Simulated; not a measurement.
# K3BrCl2: a trial structure relaxed, part 3 of 4

Aim: relax K3BrCl2 from this start, MAX phase (312) type (P6_3/mmc, No. 194), and see where it ends.

DFT PBE, scalar-relativistic, plane waves, PAW. Earlier steps stand in the parts before.

## (4) Relaxing cell and atoms

File input.yaml:

```yaml
crystal:
  lattice:
    - [4.5206146455, 0.0, 0.0]
    - [-2.2603073228, 3.9149671238, 0.0]
    - [0.0, 0.0, 22.9832094718]
  atoms:
    - { symbol: K, position: [0.0, 0.0, 0.5] }
    - { symbol: K, position: [0.0, 0.0, 0.0] }
    - { symbol: K, position: [0.3333333333, 0.6666666667, 0.3395120501] }
    - { symbol: K, position: [0.6666666667, 0.3333333333, 0.8395120501] }
    - { symbol: K, position: [0.6666666667, 0.3333333333, 0.6604879499] }
    - { symbol: K, position: [0.3333333333, 0.6666666667, 0.1604879499] }
    - { symbol: Br, position: [0.0, 0.0, 0.25] }
    - { symbol: Br, position: [0.0, 0.0, 0.75] }
    - { symbol: Cl, position: [0.3333333333, 0.6666666667, 0.920056097] }
    - { symbol: Cl, position: [0.6666666667, 0.3333333333, 0.420056097] }
    - { symbol: Cl, position: [0.6666666667, 0.3333333333, 0.079943903] }
    - { symbol: Cl, position: [0.3333333333, 0.6666666667, 0.579943903] }
basis:
  ecutwfc: 420
kpoints:
  mp_grid: { grid: [6, 6, 1] }
hamiltonian:
  xc: pbe
scf:
  occupations: { method: gaussian, width: 0.02 }
output:
  forces: true
  stress: true
  eigenvalues: true
  write_density: true
  write_potential: true
  elf: true
  volumetric_format: npy
relax:
  adjacent_minimum: "off"
  f_tol: 0.01
  max_steps: 80
  cell: { stress_tol: 0.05 }
```

Launch:

```sh
> dft run input.yaml --threads 1 --pin off --max-ram 2560MiB --backend cpu --events-out ev --progress --plain --runs-dir out
```

The log of the run:

```text
Warning: RAYON_NUM_THREADS=1 ignored (pool sized by the plan → 1); use --threads N
Engine: dft, aarch64-unknown-linux-gnu
Pseudopotentials: kind: paw
Pseudopotential: K, paw, valence charge 9, recommended cutoff 420 eV (normal), K.paw
Pseudopotential: Br, paw, valence charge 7, recommended cutoff 420 eV (normal), Br.paw
Pseudopotential: Cl, paw, valence charge 7, recommended cutoff 420 eV (normal), Cl.paw
Functional definition: PBE
  parameter kappa = 0.804
  parameter beta = 0.06672455060314922
  exchange = pbe_x(kappa = kappa, mu = beta*pi^2/3)
  correlation = pbe_c(beta = beta)
Crystal: 12 atoms, lattice volume = 406.758 Å³
Basis set: ecut = 420 eV, 7979 PW (Γ), exchange–correlation on 64×64×320 points (8 copies of the dense FFT grid, shifted against one another)
Bands: 60, of which v1, the nominal top of the filled ones, is band 48 counted from 1 (47 counted from 0)
Symmetry: 24 space group operations
Space group: P63/mmc (ITA 194), of the structure as read, at distance tolerance 7.4e-5 Å
k-points: 7 of 36
Non-local potential: K, projectors of the file, l = 0: 3, l = 1: 2, l = 2: 2
Non-local potential: Br, projectors of the file, l = 0: 2, l = 1: 2, l = 2: 2
Non-local potential: Cl, projectors of the file, l = 0: 2, l = 1: 2, l = 2: 2
PAW form: soft (Blöchl's): semilocal exchange-correlation on the pseudo side does not see the compensation charge
PAW one-centre angular grid: K, 110 points (default); XC on 64 Gauss nodes
PAW one-centre angular grid: Br, 110 points (default); XC on 64 Gauss nodes
PAW one-centre angular grid: Cl, 110 points (default); XC on 64 Gauss nodes
Initial density: superposition of atomic densities (neutral atoms: chi_scale 0, normalization atom), corrected by the library's trained network
Initial wavefunctions: pseudopotential atomic-orbital guess
Functional: x = pbe(κ = 0.804, μ = 0.2195149727645171), c = pbe(β = 0.06672455060314922)
SCF iter   1: F=—  HF=-19133.797171 eV  |F-HF|=—  |Δ(HF+E_count)|=         —  Δρ=3.65e-4  dr2=2.26e-3  ethr=1.77e-3  ⟨swp⟩=10.7  Hψ=2116  notcnv=0  defer=2
preconditioner: auto → Resta (q_TF=auto, 2.145 Å⁻¹)  ε∞=2.5  [insulator: Δε(μ)=4.438 eV  Ē_g=13.974 eV  σ=0.020 eV  W_gap=1.00  n_scr=80 (ndim 8)  ℏωp=16.9 eV  f_vac=0.092  D(μ)=0.00/eV (n_scr^D=0)  ε∞_Penn≈2.5]
SCF iter   2: F=—  HF=-19133.794171 eV  |F-HF|=—  |Δ(HF+E_count)|=   3.00e-3  Δρ=1.60e-4  dr2=4.66e-4  ethr=2.36e-6  ⟨swp⟩=3.0  Hψ=875  notcnv=0  defer=29
SCF iter   3: F=—  HF=-19133.794110 eV  |F-HF|=—  |Δ(HF+E_count)|=   6.15e-5  Δρ=6.52e-5  dr2=6.96e-5  ethr=4.85e-7  ⟨swp⟩=2.6  Hψ=662  notcnv=0  defer=29
SCF iter   4: F=—  HF=-19133.794403 eV  |F-HF|=—  |Δ(HF+E_count)|=   2.93e-4  Δρ=2.62e-5  dr2=5.57e-6  ethr=7.25e-8  ⟨swp⟩=2.1  Hψ=614  notcnv=0  defer=29
SCF iter   5: F=—  HF=-19133.794404 eV  |F-HF|=—  |Δ(HF+E_count)|=   1.80e-6  Δρ=8.24e-6  dr2=4.57e-7  ethr=5.80e-9  ⟨swp⟩=2.0  Hψ=647  notcnv=0  defer=29
SCF iter   6: F=-19133.794405 eV  HF=-19133.794405 eV  |F-HF|=1.32e-8  |Δ(HF+E_count)|=   4.00e-7  Δρ=1.60e-6  dr2=1.32e-8  ethr=1.04e-10  ⟨swp⟩=18.4  Hψ=3465  notcnv=0
SCF 1 converged in 6 iterations: F = -19133.794405 eV  dr2 = 1.32e-8
relax step   1: F+E_penalty+E_count = -19133.79440480 eV  Δ(F+E_penalty+E_count) = +0.000e0 eV  max|allowed force component| = 1.479e-2 eV/Å  Δτ_max = 0.0000 Å  P = +0.125 GPa  Ω = 406.758 Å³  (6 SCF iters, dr2 threshold 1.00e-7 eV, accepted)
Crystal: 12 atoms, lattice volume = 408.700 Å³
Basis set: ecut = 420 eV, 8003 PW (Γ), exchange–correlation on 64×64×320 points (8 copies of the dense FFT grid, shifted against one another)
Initial density: handed on by an earlier stage of this run
Initial wavefunctions: those handed on with the density
iter 1 solved again at ethr=1.10e-6 eV; its pass at ethr=3.10e-3 eV (dr2=1.06e-3 eV) is discarded
SCF iter   1: F=—  HF=-19133.797539 eV  |F-HF|=—  |Δ(HF+E_count)|=         —  Δρ=2.86e-4  dr2=4.65e-4  ethr=1.10e-6  ⟨swp⟩=3.3  Hψ=2155  notcnv=0
preconditioner: auto → Resta (q_TF=auto, 2.143 Å⁻¹)  ε∞=2.5  [insulator: Δε(μ)=4.379 eV  Ē_g=13.976 eV  σ=0.020 eV  W_gap=1.00  n_scr=80 (ndim 8)  ℏωp=16.8 eV  f_vac=0.094  D(μ)=0.00/eV (n_scr^D=0)  ε∞_Penn≈2.5]
SCF iter   2: F=—  HF=-19133.797437 eV  |F-HF|=—  |Δ(HF+E_count)|=   1.03e-4  Δρ=1.20e-4  dr2=6.77e-5  ethr=4.85e-7  ⟨swp⟩=2.0  Hψ=615  notcnv=0
SCF iter   3: F=—  HF=-19133.797747 eV  |F-HF|=—  |Δ(HF+E_count)|=   3.11e-4  Δρ=3.92e-5  dr2=6.65e-6  ethr=7.05e-8  ⟨swp⟩=2.3  Hψ=624  notcnv=0
SCF iter   4: F=—  HF=-19133.797753 eV  |F-HF|=—  |Δ(HF+E_count)|=   5.55e-6  Δρ=5.64e-6  dr2=2.09e-7  ethr=6.92e-9  ⟨swp⟩=3.0  Hψ=815  notcnv=0
SCF iter   5: F=-19133.797753 eV  HF=-19133.797753 eV  |F-HF|=1.62e-8  |Δ(HF+E_count)|=   3.39e-7  Δρ=1.78e-6  dr2=1.92e-8  ethr=1.00e-10  ⟨swp⟩=11.4  Hψ=3016  notcnv=0
SCF 2 converged in 5 iterations: F = -19133.797753 eV  dr2 = 1.92e-8
relax step   2: F+E_penalty+E_count = -19133.79775332 eV  Δ(F+E_penalty+E_count) = -3.349e-3 eV  max|allowed force component| = 3.058e-3 eV/Å  Δτ_max = 0.0037 Å  P = +0.054 GPa  Ω = 408.700 Å³  energy of the carried Pulay correction = -3.154e-5 eV  (5 SCF iters, dr2 threshold 9.62e-8 eV, accepted)
Crystal: 12 atoms, lattice volume = 410.263 Å³
Basis set: ecut = 420 eV, 8015 PW (Γ), exchange–correlation on 64×64×320 points (8 copies of the dense FFT grid, shifted against one another)
iter 1 solved again at ethr=7.21e-7 eV; its pass at ethr=3.10e-3 eV (dr2=6.92e-4 eV) is discarded
SCF iter   1: F=—  HF=-19133.798304 eV  |F-HF|=—  |Δ(HF+E_count)|=         —  Δρ=2.05e-4  dr2=2.24e-4  ethr=7.21e-7  ⟨swp⟩=3.1  Hψ=2151  notcnv=0
preconditioner: auto → Resta (q_TF=auto, 2.142 Å⁻¹)  ε∞=2.4  [insulator: Δε(μ)=4.378 eV  Ē_g=13.971 eV  σ=0.020 eV  W_gap=1.00  n_scr=80 (ndim 8)  ℏωp=16.8 eV  f_vac=0.095  D(μ)=0.00/eV (n_scr^D=0)  ε∞_Penn≈2.4]
SCF iter   2: F=—  HF=-19133.798253 eV  |F-HF|=—  |Δ(HF+E_count)|=   5.13e-5  Δρ=9.55e-5  dr2=4.17e-5  ethr=2.33e-7  ⟨swp⟩=2.1  Hψ=604  notcnv=0
SCF iter   3: F=—  HF=-19133.798280 eV  |F-HF|=—  |Δ(HF+E_count)|=   2.73e-5  Δρ=2.64e-5  dr2=3.45e-6  ethr=4.34e-8  ⟨swp⟩=2.3  Hψ=672  notcnv=0
SCF iter   4: F=—  HF=-19133.798581 eV  |F-HF|=—  |Δ(HF+E_count)|=   3.00e-4  Δρ=5.38e-6  dr2=1.88e-7  ethr=3.60e-9  ⟨swp⟩=2.9  Hψ=777  notcnv=0
SCF iter   5: F=-19133.798581 eV  HF=-19133.798581 eV  |F-HF|=1.44e-8  |Δ(HF+E_count)|=   2.26e-7  Δρ=1.83e-6  dr2=1.75e-8  ethr=1.98e-11  ⟨swp⟩=11.1  Hψ=2965  notcnv=0
SCF 3 converged in 5 iterations: F = -19133.798581 eV  dr2 = 1.75e-8
relax step   3: F+E_penalty+E_count = -19133.79858085 eV  Δ(F+E_penalty+E_count) = -8.275e-4 eV  max|allowed force component| = 2.037e-3 eV/Å  Δτ_max = 0.0024 Å  P = -0.002 GPa  Ω = 410.263 Å³  energy of the carried Pulay correction = -5.681e-5 eV  (5 SCF iters, dr2 threshold 1.90e-8 eV, accepted)
Initial wavefunctions: pseudopotential atomic-orbital guess (no wavefunctions were taken with the density)
iter 1 solved again at ethr=3.43e-7 eV; its pass at ethr=3.10e-3 eV (dr2=3.29e-4 eV) is discarded
SCF iter   1: F=—  HF=-19133.798294 eV  |F-HF|=—  |Δ(HF+E_count)|=         —  Δρ=8.66e-6  dr2=4.36e-8  ethr=3.43e-7  ⟨swp⟩=4.7  Hψ=3173  notcnv=0
eigensolver tolerance schedule: the retry pair's looser diagonalisation over-reported the residual by 7555.14 of it (diagonalisation noise at 5.09 of the residual, at the tolerance the schedule requests for it); recorded, not acted on — ethr = c·dr2/N_el stays at c = 1.0e-1
preconditioner: auto → Resta (q_TF=auto, 2.142 Å⁻¹)  ε∞=2.4  [insulator: Δε(μ)=4.378 eV  Ē_g=13.970 eV  σ=0.020 eV  W_gap=1.00  n_scr=80 (ndim 8)  ℏωp=16.8 eV  f_vac=0.095  D(μ)=0.00/eV (n_scr^D=0)  ε∞_Penn≈2.4]
SCF iter   2: F=—  HF=-19133.798626 eV  |F-HF|=—  |Δ(HF+E_count)|=   3.32e-4  Δρ=4.39e-6  dr2=1.12e-8  ethr=4.54e-11  ⟨swp⟩=3.9  Hψ=1164  notcnv=0
SCF iter   3: F=—  HF=-19133.798629 eV  |F-HF|=—  |Δ(HF+E_count)|=   2.50e-6  Δρ=2.02e-6  dr2=2.95e-9  ethr=1.16e-11  ⟨swp⟩=2.0  Hψ=546  notcnv=0
SCF iter   4: F=—  HF=-19133.798629 eV  |F-HF|=—  |Δ(HF+E_count)|=   5.22e-7  Δρ=8.57e-7  dr2=6.51e-10  ethr=3.08e-12  ⟨swp⟩=2.0  Hψ=546  notcnv=0
SCF iter   5: F=-19133.798629 eV  HF=-19133.798629 eV  |F-HF|=4.13e-9  |Δ(HF+E_count)|=   1.16e-7  Δρ=1.79e-7  dr2=4.68e-11  ethr=1.00e-12  ⟨swp⟩=7.1  Hψ=2417  notcnv=0
SCF 4 converged in 5 iterations: F = -19133.798629 eV  dr2 = 4.68e-11
relax step   4: F+E_penalty+E_count = -19133.79862925 eV  Δ(F+E_penalty+E_count) = -4.840e-5 eV  max|allowed force component| = 2.036e-3 eV/Å  Δτ_max = 0.0000 Å  P = -0.002 GPa  Ω = 410.263 Å³  stress off target by 2.88e-3 GPa  SCF on the basis re-selected at this cell (its energy is not comparable with the rows above)  (5 SCF iters)
basis re-selected at this cell: Δ(F+E_penalty+E_count) = -4.840e-5 eV, ΔP = -0.000 GPa vs the last step (what re-selecting the basis moved, of the pressure what is left beyond the Pulay correction that the steps carried, after the strain that the cell walked since its last selection, with what the two solves' SCF thresholds leave and, on support functions, any second-order correction that the steps lacked; it is no measure of the basis error at this ecutwfc). This SCF's stress stands 2.88e-3 GPa from its target on what of the cell is left free (relax.cell.stress_tol is 5.00e-2 GPa) and its largest allowed force component is 2.04e-3 eV/Å (relax.f_tol is 1.00e-2 eV/Å): within both
SCF converged after 5 iterations
Free energy (F): -19133.798629 eV
Harris-Foulkes:  -19133.798629 eV  (|F-HF|=4.13e-9)
Internal energy: -19133.798629 eV  (E = F + TS)
E sigma→0 (E₀):  -19133.798629 eV
Fermi energy:    3.236808 eV
--- Per-component energies (eV) ---
  E_band       = -825.250095
  E_kinetic    = 2438.947892
  E_local      = -5179.019374  (includes V_loc(G=0)·N_el)
  E_nonlocal   = 329.598432
  E_hartree    = 1729.490669
  E_xc         = -1773.054789
  E_vxc        = -1690.159401  (∫ρ·V_xc dr)
  E_paw        = -11821.305274  (= ΣΔE_a)
  E_vpaw       = -183.599326  (= ΣTr[D̂ρ^β])
  E_aug_tail   = 0.000334  (compensation charges beyond the density's cutoff)
  E_ewald      = -4858.456519
  E_smearing   = -0.000000  (= −TS)
  E_closure    = -0.000000  (closes the sum)
  Σ components = -19133.798629   (vs F -19133.798629, Δ=0.00e0)
--- Forces (eV/Å), atoms counted from 1 ---
  atom   1  K      0.00000000    -0.00000000     0.00000000
  atom   2  K      0.00000000     0.00000000     0.00000000
  atom   3  K      0.00000000    -0.00000000     0.00137130
  atom   4  K     -0.00000000     0.00000000     0.00137130
  atom   5  K     -0.00000000     0.00000000    -0.00137130
  atom   6  K      0.00000000    -0.00000000    -0.00137130
  atom   7  Br    -0.00000000     0.00000000     0.00000000
  atom   8  Br     0.00000000    -0.00000000     0.00000000
  atom   9  Cl    -0.00000000     0.00000000    -0.00203555
  atom  10  Cl     0.00000000    -0.00000000    -0.00203555
  atom  11  Cl     0.00000000    -0.00000000     0.00203555
  atom  12  Cl    -0.00000000     0.00000000     0.00203555
  max |Σ_I F_I| component: 4.95e-18 eV/Å
--- Stress (GPa, compression-positive) ---
       -0.001303      -0.000000       0.000000
       -0.000000      -0.001303       0.000000
        0.000000       0.000000      -0.002875
  P = ⅓ Tr σ = -0.0018 GPa (-0.018 kbar)
--- Band table (eV; the first three rows and the last of 7) ---
  k-point 0: bands = ["-26.8915", "-26.8912", "-26.8802", "-26.8794", "-26.8757", "-26.8751", "-11.7611", "-11.7529", "-11.6849", "-11.6733", "-11.3117", "-11.3067", "-10.3602", "-10.3602", "-10.3594", "-10.3594", "-10.3528", "-10.3528", "-10.3514", "-10.3514", "-10.3433", "-10.3433", "-10.3427", "-10.3427", "-10.3413", "-10.2882", "-10.2792", "-10.1926", "-10.1629", "-10.1279", "-0.4308", "-0.3194", "-0.0942", "0.1619", "0.1825", "0.1825", "0.1907", "0.1907", "0.3294", "0.3294", "0.3403", "0.3403", "0.5053", "0.6701", "1.0445", "1.0445", "1.0476", "1.0476", "5.4259", "6.0304", "6.0392", "7.2194", "7.2376", "7.7567", "8.1275", "8.1810", "8.6873", "8.7106", "8.8226", "8.8316"]
  k-point 1: bands = ["-26.8901", "-26.8899", "-26.8789", "-26.8783", "-26.8745", "-26.8741", "-11.7285", "-11.7248", "-11.6918", "-11.6875", "-11.3037", "-11.3029", "-10.3839", "-10.3783", "-10.3697", "-10.3693", "-10.3671", "-10.3651", "-10.3584", "-10.3577", "-10.3533", "-10.3483", "-10.3453", "-10.3420", "-10.2998", "-10.2639", "-10.2524", "-10.2120", "-10.1922", "-10.1770", "-0.3216", "-0.2683", "-0.1252", "0.0115", "0.0783", "0.1624", "0.1734", "0.1794", "0.2011", "0.2119", "0.2949", "0.3025", "0.5957", "0.6314", "0.7996", "0.8196", "0.9943", "0.9961", "5.9763", "6.4401", "6.4660", "7.4923", "7.5259", "7.8908", "7.9509", "8.2108", "8.2231", "8.5483", "8.5993", "8.7937"]
  k-point 2: bands = ["-26.8873", "-26.8872", "-26.8765", "-26.8763", "-26.8723", "-26.8721", "-11.7329", "-11.7284", "-11.6574", "-11.6514", "-11.2629", "-11.2610", "-10.4253", "-10.4227", "-10.3941", "-10.3847", "-10.3827", "-10.3814", "-10.3694", "-10.3597", "-10.3582", "-10.3575", "-10.3547", "-10.3518", "-10.3459", "-10.2826", "-10.2819", "-10.2072", "-10.1945", "-10.1706", "-0.2954", "-0.2941", "-0.1761", "-0.1534", "-0.0494", "-0.0448", "0.1368", "0.1565", "0.1589", "0.1849", "0.2241", "0.2268", "0.4351", "0.4633", "0.5895", "0.6067", "0.8994", "0.8997", "7.0857", "7.3191", "7.3457", "7.3528", "7.5554", "7.7025", "7.9780", "8.1229", "8.2968", "8.5060", "8.7109", "9.1177"]
  k-point 6: bands = ["-26.8852", "-26.8852", "-26.8747", "-26.8747", "-26.8706", "-26.8706", "-11.6777", "-11.6777", "-11.6771", "-11.6771", "-11.2394", "-11.2392", "-10.4329", "-10.4323", "-10.4323", "-10.4075", "-10.4075", "-10.4068", "-10.4055", "-10.4010", "-10.4010", "-10.3755", "-10.3447", "-10.3447", "-10.2502", "-10.2502", "-10.2425", "-10.2425", "-10.2341", "-10.2301", "-0.2155", "-0.2111", "-0.1494", "-0.1494", "-0.1126", "-0.1126", "0.0188", "0.0260", "0.0938", "0.0938", "0.1193", "0.1193", "0.4236", "0.4236", "0.5092", "0.5092", "0.5997", "0.6028", "7.8476", "8.0826", "8.1700", "8.1700", "8.2223", "8.2223", "8.4004", "8.7943", "8.7943", "8.8558", "8.9251", "8.9251"]
--- Relaxed structure (3 steps of the walk, 3 accepted, 1 SCFs on fresh bases) ---
  F+E_penalty+E_count = -19133.79862925 eV   max|allowed force component| = 2.036e-3 eV/Å   (the final SCF, on the basis selected at the relaxed cell)
  cell:  # Å, volume = 410.2634 Å³
    - [4.555812365233753, 2.909227952544479e-11, 0.0]
    - [-2.277906182642071, 3.945449243153153, 0.0]
    - [0.0, 0.0, 22.8244606568256]
  atoms:
    - { symbol: K, position: [-5.944092176187601e-34, -9.439130426012861e-35, 0.5] }
    - { symbol: K, position: [-5.781495480788983e-34, -1.0247821282969897e-34, -1.5724554249277817e-21] }
    - { symbol: K, position: [0.3333333333333333, 0.6666666666666667, 0.339774625717537] }
    - { symbol: K, position: [0.6666666666666667, 0.33333333333333337, 0.8397746257175371] }
    - { symbol: K, position: [0.6666666666666667, 0.33333333333333337, 0.6602253742824632] }
    - { symbol: K, position: [0.3333333333333333, 0.6666666666666667, 0.16022537428246306] }
    - { symbol: Br, position: [4.3178702385059334e-33, 5.148984061651642e-33, 0.25] }
    - { symbol: Br, position: [-4.897641574329804e-33, -6.919950314688956e-33, 0.7500000000000001] }
    - { symbol: Cl, position: [0.3333333333333333, 0.6666666666666667, 0.9199879060892686] }
    - { symbol: Cl, position: [0.6666666666666667, 0.33333333333333337, 0.41998790608926867] }
    - { symbol: Cl, position: [0.6666666666666667, 0.33333333333333337, 0.08001209391073145] }
    - { symbol: Cl, position: [0.3333333333333333, 0.6666666666666667, 0.5800120939107315] }
```

It took 44 s on 1 thread of Arm Neoverse V2, shared host; peak memory 0.61 GiB.

Relaxation path:

```csv
step,E - E(step 1) (eV/cell),largest force component (eV/Å),pressure (GPa),volume (Å³)
1,0.0000,0.0148,0.13,406.76
2,-0.0033,0.0031,0.05,408.70
3,-0.0042,0.0020,0.00,410.26
4,-0.0042,0.0020,0.00,410.26
```

Step 1 is the start. Step 4 repeats the geometry before it on a plane-wave basis chosen anew for that cell, so its energy need not be comparable with the rows above.

|  | before | after | change |
| --- | --- | --- | --- |
| a (Å) | 4.521 | 4.556 | +0.8 % |
| b (Å) | 4.521 | 4.556 | +0.8 % |
| c (Å) | 22.983 | 22.824 | -0.7 % |
| volume (Å³/atom) | 33.90 | 34.19 | +0.9 % |
| shortest distance (Å) | 3.192 | 3.202 | +0.3 % |
| space group (0.01 Å) | P6_3/mmc | P6_3/mmc | same |

The run keeps the 24 symmetry operations of the start, so it could not have lowered the symmetry.

Density in a lattice plane of the grid's cell (edges 4.56 and 22.82 Å, at 0.000 of the third edge), which holds K and Br.

Values in e/Å³, 12 rows by 6 columns:
```
0.01 0.02 0.08 0.17 0.08 0.02
0.03 0.02 0.03 0.08 0.03 0.02
0.10 1.03 0.11 0.02 0.11 1.03
0.03 0.02 0.03 0.07 0.03 0.02
0.01 0.02 0.08 0.17 0.08 0.02
4.15 1.38 0.04 0.01 0.04 1.38
0.01 0.02 0.08 0.17 0.08 0.02
0.03 0.02 0.03 0.07 0.03 0.02
0.10 1.03 0.11 0.02 0.11 1.03
0.03 0.02 0.03 0.08 0.03 0.02
0.01 0.02 0.08 0.17 0.08 0.02
4.11 1.42 0.04 0.01 0.04 1.42
```
Columns run along the first of these edges and rows up along the second, over one cell in 6 and 12 even steps from the bottom left corner. Atoms in the plane (fractional): K at (1.00, 0.50), K at (1.00, 1.00), Br at (0.00, 0.25), Br at (1.00, 0.75).

ELF in the same plane.

Ten even steps from ' ' (0.00) to '@' (0.86):
```
**..::**::..
    ==++==  
            
@@%%      %%
  @@##  ##@@
@@%%      %%
            
    ==**==  
**..::**::..
**@@      @@
**..::**::..
    ==**==  
            
@@%%      %%
  @@##  ##@@
@@%%      %%
            
    ==++==  
**..::**::..
++@@      @@
```
Columns run along the first of these edges and rows up along the second, over one cell in 6 and 20 even steps from the bottom left corner. Atoms in the plane (fractional): K at (1.00, 0.50), K at (1.00, 1.00), Br at (0.00, 0.25), Br at (1.00, 0.75).

Both are smooth fields of the valence electrons: close to the nuclei they are not physical.

The highest ELF values outside the cores: 0.89 in the shell around Br, 0.9 Å from Br; 0.88 in the shell around Cl, 0.8 Å from Cl.

(Part 3 of 4 ends here.)
